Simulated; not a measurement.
# Cl2F4HW with multiplicity 2: reaction (atom abstraction by a radical), part 3 of 4

How high is the barrier for the reaction (atom abstraction by a radical)? Relax the two ends, then run a nudged elastic band between them. Meant to form: F2–Cl8; to break: W1–F2. The start is a guess near the saddle point, from which both ends are pulled out.

UHF/def2-SVP.

### 5 End point B

It starts where the restrained run ended.

input.yaml reads:

```yaml
crystal:
  periodic: [false, false, false]
  atoms:
    - { symbol: W, position_ang: [-1.4e-05, 0.058157, -0.356164] }
    - { symbol: F, position_ang: [0.00016, -0.30959, 2.668178] }
    - { symbol: F, position_ang: [1.716706, -0.082522, 0.221494] }
    - { symbol: Cl, position_ang: [-5.0e-06, 2.454693, -0.175086] }
    - { symbol: F, position_ang: [-1.716746, -0.082493, 0.221455] }
    - { symbol: H, position_ang: [-1.5e-05, -1.656051, -0.37232] }
    - { symbol: F, position_ang: [0.0, 0.030297, -2.19076] }
    - { symbol: Cl, position_ang: [-8.6e-05, 0.25751, 4.133203] }
magnetization:
  spin_polarized: true
  initial_magnetization: 1
basis:
  gaussian: { orbitals: def2-SVP }
hamiltonian:
  xc: hf
relax:
  f_tol: 0.03
  max_steps: 50
```

Run with:

```bash
$ dft run input.yaml --threads 4 --pin off --max-ram 5120MiB --backend cpu --events-out ev --progress --plain --runs-dir out
```

The log of the run:

```text
Warning: RAYON_NUM_THREADS=4 ignored (pool sized by the plan → 4); use --threads N
The last accepted step is kept in <dir> (removed where the run ends without a failure and the disk answers)
Engine: dft, x86_64-unknown-linux-gnu
Functional definition: HF
  exchange = exact_x
  correlation = 0
1302 factors; integrals over basis functions are off by at most 2.9e-4 eV
mean field evaluation 1: about -37620.3273 eV, gradient 4.9e1 eV
mean field evaluation 2: about -37620.3365 eV, gradient 4.9e1 eV
mean field evaluation 4: about -37626.0573 eV, gradient 2.9e1 eV
mean field evaluation 8: about -37636.4974 eV, gradient 9.9e-1 eV
mean field evaluation 16: about -37636.5378 eV, gradient 2.7e-5 eV
mean field evaluation 32: about -37636.4514 eV, gradient 5.3e-1 eV
mean field evaluation 64: about -37631.4393 eV, gradient 5.1e0 eV
mean field evaluation 96: about -37634.6125 eV, gradient 3.3e0 eV
mean field evaluation 128: about -37634.6021 eV, gradient 9.0e-1 eV
mean field evaluation 160: about -37631.5009 eV, gradient 1.3e0 eV
mean field evaluation 192: about -37632.3492 eV, gradient 1.6e0 eV
mean field evaluation 224: about -37636.5345 eV, gradient 2.3e-1 eV
mean field -37636.53778257 eV, -1383.1172525480 hartree, gradient 2.7e-5 eV, S^2 0.757510; 4 other end points of the search recorded, 0 dependent functions left out
the calculation of the forces begins
reference -37636.53778257 eV, -1383.1172525480 hartree; 43, 42 occupied and 86, 87 virtual orbitals, 1302 factors
relax step   1: F+E_penalty+E_count = -37636.53778257 eV  Δ(F+E_penalty+E_count) = +0.000e0 eV  max|allowed force component| = 2.105e0 eV/Å  Δτ_max = 0.0000 Å  (352 SCF iters, accepted)
these checks for a lower state are left out or cut short: starts, cluster_reference, orbital_swaps, neighbouring_geometries, increment
1302 factors; integrals over basis functions are off by at most 3.0e-4 eV
mean field -37636.61409847 eV, -1383.1200571055 hartree, gradient 1.2e-5 eV, S^2 0.757250; 0 other end points of the search recorded, 0 dependent functions left out
the calculation of the forces begins
reference -37636.61409847 eV, -1383.1200571055 hartree; 43, 42 occupied and 86, 87 virtual orbitals, 1302 factors
relax step   2: F+E_penalty+E_count = -37636.61409847 eV  Δ(F+E_penalty+E_count) = -7.632e-2 eV  max|allowed force component| = 1.166e0 eV/Å  Δτ_max = 0.1942 Å  (52 SCF iters, accepted)
these checks for a lower state are left out or cut short: starts, cluster_reference, orbital_swaps, neighbouring_geometries, increment
1302 factors; integrals over basis functions are off by at most 3.0e-4 eV
mean field -37636.66896534 eV, -1383.1220734258 hartree, gradient 1.1e-5 eV, S^2 0.757414; 0 other end points of the search recorded, 0 dependent functions left out
the calculation of the forces begins
reference -37636.66896534 eV, -1383.1220734258 hartree; 43, 42 occupied and 86, 87 virtual orbitals, 1302 factors
relax step   3: F+E_penalty+E_count = -37636.66896534 eV  Δ(F+E_penalty+E_count) = -5.487e-2 eV  max|allowed force component| = 2.827e-1 eV/Å  Δτ_max = 0.1951 Å  (57 SCF iters, accepted)
these checks for a lower state are left out or cut short: starts, cluster_reference, orbital_swaps, neighbouring_geometries, increment
1304 factors; integrals over basis functions are off by at most 2.9e-4 eV
mean field -37636.69703066 eV, -1383.1231048073 hartree, gradient 1.1e-5 eV, S^2 0.757481; 0 other end points of the search recorded, 0 dependent functions left out
the calculation of the forces begins
reference -37636.69703066 eV, -1383.1231048073 hartree; 43, 42 occupied and 86, 87 virtual orbitals, 1304 factors
relax step   4: F+E_penalty+E_count = -37636.69703066 eV  Δ(F+E_penalty+E_count) = -2.807e-2 eV  max|allowed force component| = 6.866e-1 eV/Å  Δτ_max = 0.1197 Å  (55 SCF iters, accepted)
these checks for a lower state are left out or cut short: starts, cluster_reference, orbital_swaps, neighbouring_geometries, increment
1303 factors; integrals over basis functions are off by at most 2.8e-4 eV
mean field evaluation 256: about -37636.7038 eV, gradient 7.1e-1 eV
mean field -37636.73069155 eV, -1383.1243418221 hartree, gradient 2.2e-5 eV, S^2 0.757403; 0 other end points of the search recorded, 0 dependent functions left out
the calculation of the forces begins
reference -37636.73069155 eV, -1383.1243418221 hartree; 43, 42 occupied and 86, 87 virtual orbitals, 1303 factors
relax step   5: F+E_penalty+E_count = -37636.73069155 eV  Δ(F+E_penalty+E_count) = -3.366e-2 eV  max|allowed force component| = 8.609e-1 eV/Å  Δτ_max = 0.1955 Å  (57 SCF iters, accepted)
these checks for a lower state are left out or cut short: starts, cluster_reference, orbital_swaps, neighbouring_geometries, increment
1304 factors; integrals over basis functions are off by at most 2.7e-4 eV
mean field -37636.75906849 eV, -1383.1253846553 hartree, gradient 1.0e-5 eV, S^2 0.757347; 0 other end points of the search recorded, 0 dependent functions left out
the calculation of the forces begins
reference -37636.75906849 eV, -1383.1253846553 hartree; 43, 42 occupied and 86, 87 virtual orbitals, 1304 factors
relax step   6: F+E_penalty+E_count = -37636.75906849 eV  Δ(F+E_penalty+E_count) = -2.838e-2 eV  max|allowed force component| = 4.188e-1 eV/Å  Δτ_max = 0.1365 Å  (56 SCF iters, accepted)
these checks for a lower state are left out or cut short: starts, cluster_reference, orbital_swaps, neighbouring_geometries, increment
1304 factors; integrals over basis functions are off by at most 2.9e-4 eV
mean field -37636.75057141 eV, -1383.1250723934 hartree, gradient 1.2e-5 eV, S^2 0.757401; 0 other end points of the search recorded, 0 dependent functions left out
the calculation of the forces begins
reference -37636.75057141 eV, -1383.1250723934 hartree; 43, 42 occupied and 86, 87 virtual orbitals, 1304 factors
relax step   7: F+E_penalty+E_count = -37636.75057141 eV  Δ(F+E_penalty+E_count) = +8.497e-3 eV  max|allowed force component| = 3.896e-1 eV/Å  Δτ_max = 0.0723 Å  (54 SCF iters, rejected (line search))
these checks for a lower state are left out or cut short: starts, cluster_reference, orbital_swaps, neighbouring_geometries, increment
1304 factors; integrals over basis functions are off by at most 2.8e-4 eV
mean field -37636.76737461 eV, -1383.1256898999 hartree, gradient 2.5e-5 eV, S^2 0.757275; 0 other end points of the search recorded, 0 dependent functions left out
the calculation of the forces begins
reference -37636.76737461 eV, -1383.1256898999 hartree; 43, 42 occupied and 86, 87 virtual orbitals, 1304 factors
relax step   8: F+E_penalty+E_count = -37636.76737461 eV  Δ(F+E_penalty+E_count) = -8.306e-3 eV  max|allowed force component| = 4.529e-2 eV/Å  Δτ_max = 0.0351 Å  (51 SCF iters, accepted)
these checks for a lower state are left out or cut short: starts, cluster_reference, orbital_swaps, neighbouring_geometries, increment
1304 factors; integrals over basis functions are off by at most 2.8e-4 eV
mean field evaluation 288: about -37636.7678 eV, gradient 4.5e-2 eV
mean field -37636.76781207 eV, -1383.1257059762 hartree, gradient 9.8e-6 eV, S^2 0.757252; 0 other end points of the search recorded, 0 dependent functions left out
the calculation of the forces begins
reference -37636.76781207 eV, -1383.1257059762 hartree; 43, 42 occupied and 86, 87 virtual orbitals, 1304 factors
relax step   9: F+E_penalty+E_count = -37636.76781207 eV  Δ(F+E_penalty+E_count) = -4.375e-4 eV  max|allowed force component| = 3.127e-2 eV/Å  Δτ_max = 0.0204 Å  (51 SCF iters, accepted)
these checks for a lower state are left out or cut short: starts, cluster_reference, orbital_swaps, neighbouring_geometries, increment
1304 factors; integrals over basis functions are off by at most 2.8e-4 eV
mean field -37636.76784131 eV, -1383.1257070506 hartree, gradient 1.2e-5 eV, S^2 0.757274; 0 other end points of the search recorded, 0 dependent functions left out
the calculation of the forces begins
reference -37636.76784131 eV, -1383.1257070506 hartree; 43, 42 occupied and 86, 87 virtual orbitals, 1304 factors
relax step  10: F+E_penalty+E_count = -37636.76784131 eV  Δ(F+E_penalty+E_count) = -2.924e-5 eV  max|allowed force component| = 1.179e-2 eV/Å  Δτ_max = 0.0019 Å  (49 SCF iters, accepted)
1304 factors; integrals over basis functions are off by at most 2.8e-4 eV
mean field evaluation 320: about -37634.4286 eV, gradient 8.2e0 eV
mean field evaluation 352: about -37636.3223 eV, gradient 4.8e0 eV
mean field evaluation 384: about -37635.4050 eV, gradient 4.9e-1 eV
mean field evaluation 416: about -37636.4449 eV, gradient 2.3e0 eV
mean field evaluation 448: about -37635.0144 eV, gradient 2.5e0 eV
mean field evaluation 480: about -37631.3765 eV, gradient 2.9e1 eV
mean field evaluation 512: about -37634.6075 eV, gradient 2.9e0 eV
mean field evaluation 544: about -37632.7057 eV, gradient 6.9e0 eV
mean field evaluation 576: about -37634.1801 eV, gradient 2.3e0 eV
mean field evaluation 608: about -37632.5259 eV, gradient 8.0e-1 eV
mean field evaluation 640: about -37630.0786 eV, gradient 9.0e0 eV
mean field -37636.76784131 eV, -1383.1257070506 hartree, gradient 1.2e-5 eV, S^2 0.757274; 6 other end points of the search recorded, 0 dependent functions left out
the calculation of the forces begins
reference -37636.76784131 eV, -1383.1257070506 hartree; 43, 42 occupied and 86, 87 virtual orbitals, 1304 factors
Total energy: -37636.76784131 eV, -1383.1257070506 hartree
Atom 0 at     0.000009    -0.012655    -0.154095 Å, force     0.000052    -0.011794    -0.001891 eV/Å
Atom 1 at     0.000073    -0.327559     2.196452 Å, force    -0.000002     0.000289     0.001090 eV/Å
Atom 2 at     1.776635    -0.176630     0.230082 Å, force    -0.004427     0.003572    -0.000968 eV/Å
Atom 3 at     0.000007     2.352648     0.329671 Å, force    -0.000052    -0.003018    -0.001818 eV/Å
Atom 4 at    -1.776598    -0.176645     0.230170 Å, force     0.004373     0.003699    -0.000934 eV/Å
Atom 5 at    -0.000030    -1.722231    -0.252711 Å, force     0.000064     0.007317     0.000096 eV/Å
Atom 6 at    -0.000004     0.135374    -1.983269 Å, force    -0.000005     0.000916     0.004803 eV/Å
Atom 7 at    -0.000092     0.597700     3.553699 Å, force    -0.000004    -0.000980    -0.000379 eV/Å
Dipole moment:    -0.000034    -0.231046     0.915188 e Å
```

Run time: 26 s. Hardware: 4 threads of AMD EPYC 9R45 (Zen 5), shared host; peak memory 0.59 GiB.

Relaxation path:

| step | energy from step 1 (eV) | largest force component (eV/Å) |
| --- | --- | --- |
| 1 | 0.0000 | 2.1050 |
| 2 | -0.0763 | 1.1656 |
| 3 | -0.1312 | 0.2827 |
| 4 | -0.1592 | 0.6866 |
| 5 | -0.1929 | 0.8609 |
| 6 | -0.2213 | 0.4188 |
| 7x | -0.2128 | 0.3896 |
| 8 | -0.2296 | 0.0453 |
| 9 | -0.2300 | 0.0313 |
| 10 | -0.2301 | 0.0118 |

Step 1 is the start. 1 step was tried and not accepted (7; marked x where the table lists them).

After: Bond lengths: W1–F2 2.372 Å, W1–F3 1.825 Å, W1–Cl4 2.414 Å, W1–F5 1.825 Å, W1–H6 1.712 Å, W1–F7 1.835 Å, F2–Cl8 1.643 Å. Angles (14 of 16 angles, heavy atoms first): W1–F2–Cl8 138.1°, F2–W1–F3 77.3°, F2–W1–Cl4 86.1°, F2–W1–F5 77.3°, F2–W1–F7 177.0°, F3–W1–Cl4 92.6°, F3–W1–F5 153.5°, F3–W1–F7 102.5°, Cl4–W1–F5 92.6°, Cl4–W1–F7 96.9°, F5–W1–F7 102.5°, F2–W1–H6 85.7°, F3–W1–H6 85.6°, Cl4–W1–H6 171.7°.

Pairs that crossed the distance rule for bonds on the way: came closer W1–F2.

### 6 The band

crystal.atoms is end A as relaxed above, and neb.final_atoms is end B, turned to lie on A. With 5 inner images the band has 7 in all. The start path is listed, through a guess of the saddle.

input.yaml reads:

```yaml
crystal:
  periodic: [false, false, false]
  atoms:
    - { symbol: W, position_ang: [0.0, 0.113407, -0.16683] }
    - { symbol: F, position_ang: [0.0, -0.025886, 1.671928] }
    - { symbol: F, position_ang: [1.809694, -0.08178, -0.241618] }
    - { symbol: Cl, position_ang: [0.0, 2.423685, 0.128869] }
    - { symbol: F, position_ang: [-1.809694, -0.08178, -0.241618] }
    - { symbol: H, position_ang: [0.0, -1.556448, 0.090213] }
    - { symbol: F, position_ang: [0.0, -0.132286, -1.973104] }
    - { symbol: Cl, position_ang: [0.0, 0.011089, 4.882161] }
magnetization:
  spin_polarized: true
  initial_magnetization: 1
basis:
  gaussian: { orbitals: def2-SVP }
hamiltonian:
  xc: hf
neb:
  order_check: false
  images: 5
  f_tol: 0.03
  max_iterations: 60
  final_atoms:
    - { symbol: W, position_ang: [5.1e-06, 0.00809476, -0.15674263] }
    - { symbol: F, position_ang: [8.414e-05, -0.37898924, 2.18300131] }
    - { symbol: F, position_ang: [1.77663381, -0.16761995, 0.22219602] }
    - { symbol: Cl, position_ang: [8.8e-07, 2.35739163, 0.39957746] }
    - { symbol: F, position_ang: [-1.77659919, -0.16764609, 0.22230496] }
    - { symbol: H, position_ang: [-3.076e-05, -1.69763715, -0.30791761] }
    - { symbol: F, position_ang: [-1.939e-05, 0.21233952, -1.98049541] }
    - { symbol: Cl, position_ang: [-7.46e-05, 0.50406751, 3.56807691] }
  initial_path:
    images:
      - { positions_ang: [[0.0, 0.113407, -0.16683], [0.0, -0.025886, 1.671928], [1.809694, -0.08178, -0.241618], [0.0, 2.423685, 0.128869], [-1.809694, -0.08178, -0.241618], [0.0, -1.556448, 0.090213], [0.0, -0.132286, -1.973104], [0.0, 0.011089, 4.882161]] }
      - { positions_ang: [[0.0, 0.07517448, -0.11114995], [0.0, -0.01594553, 1.81468655], [1.82312933, -0.05495018, -0.16100862], [0.0, 2.41202402, 0.08400017], [-1.82312933, -0.05495018, -0.16100862], [0.0, -1.61139374, 0.06163881], [0.0, -0.09015545, -1.93199737], [0.0, 0.01019759, 4.55484002]] }
      - { positions_ang: [[0.0, 0.03694197, -0.0554699], [0.0, -0.00600507, 1.9574451], [1.83656467, -0.02812037, -0.08039924], [0.0, 2.40036303, 0.03913135], [-1.83656467, -0.02812037, -0.08039924], [0.0, -1.66633948, 0.03306463], [0.0, -0.0480249, -1.89089075], [0.0, 0.00930618, 4.22751905]] }
      - { positions_ang: [[0.0, -0.00129055, 0.00021015], [0.0, 0.0039354, 2.10020364], [1.85, -0.00129055, 0.00021015], [0.0, 2.38870205, -0.00573748], [-1.85, -0.00129055, 0.00021015], [0.0, -1.72128522, 0.00449044], [0.0, -0.00589436, -1.84978412], [0.0, 0.00841478, 3.90019807]] }
      - { positions_ang: [[1.7e-06, 0.00183789, -0.05210745], [2.805e-05, -0.12370615, 2.12780287], [1.8255446, -0.05673368, 0.07420544], [2.9e-07, 2.37826524, 0.1293675], [-1.82553306, -0.0567424, 0.07424175], [-1.025e-05, -1.71340253, -0.09964558], [-6.46e-06, 0.06685027, -1.89335455], [-2.487e-05, 0.17363235, 3.78949102]] }
      - { positions_ang: [[3.4e-06, 0.00496633, -0.10442504], [5.609e-05, -0.25134769, 2.15540209], [1.80108921, -0.11217682, 0.14820073], [5.9e-07, 2.36782844, 0.26447248], [-1.80106613, -0.11219424, 0.14827335], [-2.05e-05, -1.70551984, -0.20378159], [-1.292e-05, 0.13959489, -1.93692498], [-4.973e-05, 0.33884993, 3.67878396]] }
      - { positions_ang: [[5.1e-06, 0.00809476, -0.15674263], [8.414e-05, -0.37898924, 2.18300131], [1.77663381, -0.16761995, 0.22219602], [8.8e-07, 2.35739163, 0.39957746], [-1.77659919, -0.16764609, 0.22230496], [-3.076e-05, -1.69763715, -0.30791761], [-1.939e-05, 0.21233952, -1.98049541], [-7.46e-05, 0.50406751, 3.56807691]] }
```

Run with:

```bash
$ dft run input.yaml --threads 4 --pin off --max-ram 5120MiB --backend cpu --events-out ev --progress --plain --runs-dir out
```

The log of the run, cut to the lines that bear on the results:

```text
Warning: RAYON_NUM_THREADS=4 ignored (pool sized by the plan → 4); use --threads N
[...]
[... 1 set-up line as earlier in the session ...]
[...]
1301 factors; integrals over basis functions are off by at most 2.1e-4 eV
[...]
mean field -37638.36633851 eV, -1383.1844507393 hartree, gradient 3.7e-6 eV, S^2 0.755411; 4 other end points of the search recorded, 0 dependent functions left out
[...]
reference -37638.36633851 eV, -1383.1844507393 hartree; 43, 42 occupied and 86, 87 virtual orbitals, 1301 factors
[...]
Atom 4 at    -1.769061    -0.073757     0.226752 Å, force     0.001077     0.000475    -0.001426 eV/Å
Atom 5 at     0.000151    -1.660474    -0.118341 Å, force     0.000331     0.000848    -0.000014 eV/Å
Atom 6 at     0.002819    -0.006513    -2.035469 Å, force    -0.000789    -0.000069     0.000397 eV/Å
Atom 7 at     0.012184    -0.077925     3.854935 Å, force     0.005380    -0.000448    -0.000703 eV/Å
Dipole moment:     0.003855    -0.464659     1.033869 e Å
this run last wrote the band of iteration 14 to <dir>
```

Run time: 4.3 min. Hardware: 4 threads of AMD EPYC 9R45 (Zen 5), shared host; peak memory 0.73 GiB.

### 7 Images and barrier

Images 0 and 6 are the ends. Energies count from image 0; the path length is the program's own measure over all atoms.

| image | path (Å) | energy (eV) | F2–Cl8 (Å) | W1–F2 (Å) | band force (eV/Å) |
| --- | --- | --- | --- | --- | --- |
| 0 | 0.000 | 0.0000 | 3.21 | 1.84 | - |
| 1 | 1.125 | -0.0025 | 3.29 | 1.84 | 0.029 |
| 2 | 2.251 | 0.0165 | 2.92 | 1.83 | 0.030 |
| 3 | 3.376 | 1.6517 | 1.64 | 2.39 | 0.004 |
| 4* | 4.501 | 1.6954 | 1.63 | 2.43 | 0.008 |
| 5 | 5.005 | 1.6436 | 1.64 | 2.41 | 0.017 |
| 6 | 5.510 | 1.5986 | 1.64 | 2.37 | - |

The star marks the climbing image.

image, energy (eV) and a bar:
```
        0      0.000 
        1     -0.003 
        2      0.016 
        3      1.652 #############################
        4      1.695 ##############################
        5      1.644 #############################
        6      1.599 ############################
```

The top of the band by iteration:

```csv
iteration,highest image above image 0 (eV),largest band force (eV/Å)
1,2.4903,4.366
3,1.7219,0.652
5,1.6980,0.348
7,1.6956,0.313
9,1.6955,0.064
11,1.6955,0.074
13,1.6955,0.040
14,1.6954,0.030
```

Positions of all images (Å):

```xyz
8
image=0 dE=0.0000
W     0.000    0.113   -0.167
F     0.000   -0.026    1.672
F     1.810   -0.082   -0.242
Cl    0.000    2.424    0.129
F    -1.810   -0.082   -0.242
H     0.000   -1.556    0.090
F     0.000   -0.132   -1.973
Cl    0.000    0.011    4.882
8
image=1 dE=-0.0025
W     0.000    0.201   -0.148
F    -0.001    0.448    1.677
F     1.810    0.001   -0.178
Cl    0.001    2.524   -0.354
F    -1.811    0.000   -0.178
H     0.001   -1.384    0.440
F     0.000   -0.417   -1.863
Cl    0.000   -0.704    4.754
8
image=2 dE=0.0165
W     0.000    0.281    0.044
F     0.000    0.661    1.832
F     1.805    0.091    0.192
Cl    0.001    2.424   -0.879
F    -1.805    0.090    0.193
H     0.003   -1.390    0.307
F    -0.002   -0.363   -1.677
Cl   -0.001   -1.125    4.137
8
image=3 dE=1.6517
W     0.001    0.126   -0.117
F     0.003    0.438    2.250
F     1.773    0.072    0.315
Cl    0.000    2.508   -0.394
F    -1.771    0.070    0.321
H     0.002   -1.542    0.298
F    -0.002   -0.258   -1.911
Cl   -0.007   -0.744    3.390
8
image=4 dE=1.6954
W    -0.001    0.054   -0.202
F    -0.010    0.055    2.229
F     1.765   -0.074    0.237
Cl    0.001    2.454   -0.041
F    -1.769   -0.074    0.227
H     0.000   -1.660   -0.118
F     0.003   -0.007   -2.035
Cl    0.012   -0.078    3.855
8
image=5 dE=1.6436
W    -0.006    0.046   -0.186
F    -0.059   -0.262    2.202
F     1.759   -0.094    0.257
Cl   -0.004    2.433    0.137
F    -1.782   -0.098    0.201
H     0.010   -1.668   -0.199
F     0.013    0.090   -2.021
Cl    0.070    0.223    3.759
8
image=6 dE=1.5986
W     0.000    0.008   -0.157
F     0.000   -0.379    2.183
F     1.777   -0.168    0.222
Cl    0.000    2.357    0.400
F    -1.777   -0.168    0.222
H     0.000   -1.698   -0.308
F     0.000    0.212   -1.980
Cl    0.000    0.504    3.568
```

### 8 Vibrations at the top

The geometry is the highest inner image of the first converged band.

input.yaml reads:

```yaml
crystal:
  periodic: [false, false, false]
  atoms:
    - { symbol: W, position_ang: [-0.00113, 0.053769, -0.202223] }
    - { symbol: F, position_ang: [-0.010281, 0.05489, 2.228675] }
    - { symbol: F, position_ang: [1.764576, -0.073543, 0.236618] }
    - { symbol: Cl, position_ang: [0.000742, 2.453552, -0.040945] }
    - { symbol: F, position_ang: [-1.769061, -0.073757, 0.226752] }
    - { symbol: H, position_ang: [0.000151, -1.660474, -0.118341] }
    - { symbol: F, position_ang: [0.002819, -0.006513, -2.035469] }
    - { symbol: Cl, position_ang: [0.012184, -0.077925, 3.854935] }
magnetization:
  spin_polarized: true
  initial_magnetization: 1
basis:
  gaussian: { orbitals: def2-SVP }
hamiltonian:
  xc: hf
phonons: {}
```

Run with:

```bash
$ dft run input.yaml --threads 4 --pin off --max-ram 5120MiB --backend cpu --events-out ev --progress --plain --runs-dir out
```

The log of the run, cut to the lines that bear on the results:

```text
Warning: RAYON_NUM_THREADS=4 ignored (pool sized by the plan → 4); use --threads N
[...]
[... 1 set-up line as earlier in the session ...]
[...]
1300 factors; integrals over basis functions are off by at most 2.9e-4 eV
[...]
mean field -37636.67098577 eV, -1383.1221476751 hartree, gradient 2.1e-5 eV, S^2 0.757267; 5 other end points of the search recorded, 0 dependent functions left out
[...]
reference -37636.67098577 eV, -1383.1221476751 hartree; 43, 42 occupied and 86, 87 virtual orbitals, 1300 factors
[...]
WARN: phonons: modes at or below zero, which the zero-point energy, F, S and C_V leave out: 3, the lowest at -78.78 cm⁻¹. A minimum has none, and a first-order saddle one
[...]
Atom 4 at    -1.769061    -0.073757     0.226752 Å, force     0.001108     0.000470    -0.001322 eV/Å
Atom 5 at     0.000151    -1.660474    -0.118341 Å, force     0.000335     0.000842    -0.000017 eV/Å
Atom 6 at     0.002819    -0.006513    -2.035469 Å, force    -0.000789    -0.000069     0.000387 eV/Å
Atom 7 at     0.012184    -0.077925     3.854935 Å, force     0.005386    -0.000446    -0.000788 eV/Å
Dipole moment:     0.003853    -0.464660     1.033870 e Å
Vibrations: -78.78 -76.16 -42.22 78.27 106.39 135.74 151.63 184.01 194.06 236.53 346.05 642.55 730.96 753.46 767.76 770.29 857.14 2090.27 cm⁻¹, zero-point energy 0.498733 eV
```

Run time: 46 s. Hardware: 4 threads of AMD EPYC 9R45 (Zen 5), shared host; peak memory 0.54 GiB.

Of 18 modes, 3 are imaginary by more than 30 cm⁻¹ (79i, 76i, 42i cm⁻¹).

[end of part 3 of 4]
